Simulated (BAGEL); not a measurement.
# ClCu (cuprous chloride) at HF/6-31G(d) (density fitting with qzvpp-jkfit, spherical functions)

Aim: the electronic atomisation energy of ClCu (cuprous chloride) at HF/6-31G* (density fitting with qzvpp-jkfit, spherical functions), from 3 runs. 

Program for the calculation: BAGEL 1.2.2.

## 1. Starting point

ClCu has 2 atoms, charge 0, and is taken as a singlet. As SMILES, `[Cl][Cu]`. The shape is that of a PBE0-D4/def2-TZVP optimisation.

Bond lengths: Cl1–Cu2 2.076 Å.

## 2. A single-point energy at HF/6-31G(d) (density fitting with qzvpp-jkfit, spherical functions)

File hf.json:

```json
{ "bagel": [

{
  "title": "molecule",
  "basis": "6-31gs.json",
  "df_basis": "qzvpp-jkfit",
  "angstrom": true,
  "geometry": [
    { "atom": "Cl", "xyz": [       0.898300,      -0.345200,       0.446400 ] },
    { "atom": "Cu", "xyz": [      -0.868800,       0.285000,      -0.442400 ] }
  ]
},

{
  "title": "hf"
},

{
  "title": "print",
  "file": "orbitals.molden",
  "orbitals": true
}

]}
```

The basis set 6-31G* is read from a file made from the Basis Set Exchange's data (not shown).

Launch:

```
$ BAGEL_NUM_THREADS=1 BAGEL hf.json > hf.out
```

What it wrote:

```text
* using 1 threads per process

  ===============================================================
  ===============================================================

  *** Geometry ***

  { "atom" : "Cl", "xyz" : [      1.697541,     -0.652333,      0.843574 ] },
  { "atom" : "Cu", "xyz" : [     -1.641794,      0.538572,     -0.836015 ] },

  Number of auxiliary basis functions:      392

  Since a DF basis is specified, we compute 2- and 3-index integrals:
    o Being stored without compression. Storage requirement is 0.008 GB

  Number of basis functions:       52
  Number of electrons      :       46

    * METHOD: MOLECULE                             0.14

  *** RHF ***

  === Nuclear Repulsion ===
   125.6670772911

      * DIIS with orbital gradients will be used.

  === RHF iteration (6-31gs.json) ===
      0      -2097.79800833          0.04357059           0.03
      1      -2097.70663324          0.05235910           0.02
      2      -2098.13336480          0.00224715           0.03
      3      -2098.13568206          0.00066381           0.03
      4      -2098.13612305          0.00027903           0.03
      5      -2098.13621105          0.00004786           0.03
      6      -2098.13621265          0.00001989           0.03
      7      -2098.13621304          0.00001419           0.03
      8      -2098.13621335          0.00000762           0.03
      9      -2098.13621344          0.00000594           0.03
     10      -2098.13621351          0.00000133           0.02
     11      -2098.13621351          0.00000052           0.03
     12      -2098.13621351          0.00000015           0.02
     13      -2098.13621351          0.00000005           0.03
     14      -2098.13621351          0.00000001           0.03
     15      -2098.13621351          0.00000001           0.02
    * SCF iteration converged.

    * Permanent dipole moment:
           (    2.342575,    -0.835431,     1.178247) a.u.

    * METHOD: HF                                   0.54

    * METHOD: PRINT                                0.01

  ===============================================================
```

Run time: 0.83 s. Hardware: 1 thread of Arm Neoverse V1, shared host.

## 3. The Cl atom

File hf.json:

```json
{ "bagel" : [

{
  "title" : "molecule",
  "basis" : "6-31gs.json",
  "df_basis" : "qzvpp-jkfit",
  "angstrom" : true,
  "geometry" : [
    { "atom" : "Cl", "xyz" : [    0.000000,    0.000000,    0.000000 ] }
  ]
},
{ "title" : "uhf", "nopen" : 1 },
{ "title" : "print", "file" : "orbitals.molden", "orbitals" : true }

]}
```

The basis set 6-31G* is read from a file made from the Basis Set Exchange's data (not shown).

Run the same way, it converges to -459.44651 Eh (log not shown).

## 4. The Cu atom at the same level

File job.json:

```json
{ "bagel" : [

{
  "title" : "molecule",
  "basis" : "6-31gs.json",
  "df_basis" : "qzvpp-jkfit",
  "angstrom" : true,
  "geometry" : [
    { "atom" : "Cu", "xyz" : [    0.000000,    0.000000,    0.000000 ] }
  ]
},
{
  "title" : "uhf",
  "nopen" : 1
},
{
  "title" : "print",
  "file" : "orbitals.molden",
  "orbitals" : true
}

]}
```

The basis set 6-31G* is read from a file made from the Basis Set Exchange's data (not shown).

Launch:

```
$ BAGEL_NUM_THREADS=1 BAGEL job.json > job.out
```

What it wrote:

```text
* using 1 threads per process

  ===============================================================
  ===============================================================

  *** Geometry ***

  { "atom" : "Cu", "xyz" : [      0.000000,      0.000000,      0.000000 ] },

  Number of auxiliary basis functions:      264

  Since a DF basis is specified, we compute 2- and 3-index integrals:
    o Being stored without compression. Storage requirement is 0.002 GB

  Number of basis functions:       34
  Number of electrons      :       29

    * METHOD: MOLECULE                             0.06

  *** Open-shell HF ***

  === Nuclear Repulsion ===
     0.0000000000

      * DIIS with orbital gradients will be used.

  === UHF iteration (6-31gs.json) ===
      0      -1638.23391324          0.13541415           0.01
      1      -1638.32775345          0.12219262           0.01
      2      -1638.41549034          0.09330881           0.01
      3      -1638.56347780          0.00089312           0.01
      4      -1638.56359351          0.00011623           0.01
      5      -1638.56360877          0.00002154           0.01
      6      -1638.56360894          0.00000267           0.01
      7      -1638.56360894          0.00000018           0.01
      8      -1638.56360894          0.00000003           0.01
      9      -1638.56360894          0.00000000           0.01
    * SCF iteration converged.

    * S^2 (UHF) is 0.7501

    * Permanent dipole moment:
           (   -0.000000,     0.000000,     0.000000) a.u.

    * METHOD: UHF                                  0.21

    * METHOD: PRINT                                0.00

  ===============================================================
```

It took 0.4 s on 1 thread of Arm Neoverse V1, shared host.

## 5. Results

Level: HF/6-31G* (density fitting with qzvpp-jkfit, spherical functions).

| quantity | value |
| --- | --- |
| molecule: total energy | -2098.13621 Eh |
| molecule: dipole moment | 7.00 D |
| molecule: HOMO energy | -10.20 eV |
| molecule: LUMO energy | -0.03 eV |
| molecule: HOMO–LUMO gap | 10.17 eV |
| Cl atom: total energy | -459.44651 Eh |
| Cl atom: dipole moment | 0.00 D |
| Cl atom: ⟨S²⟩ | 0.755 |
| Cu atom: total energy | -1638.56361 Eh |
| Cu atom: dipole moment | 0.00 D |
| Cu atom: ⟨S²⟩ | 0.750 |
| electronic atomisation energy | 3.431 eV |

In words: Taking the molecule apart into free atoms costs 3.43 eV (79 kcal/mol), before zero-point energy and without spin-orbit coupling. Hartree–Fock lacks the correlation of the bonding pairs, which as a rule makes this value much too low; in minimal bases other errors can mask that.
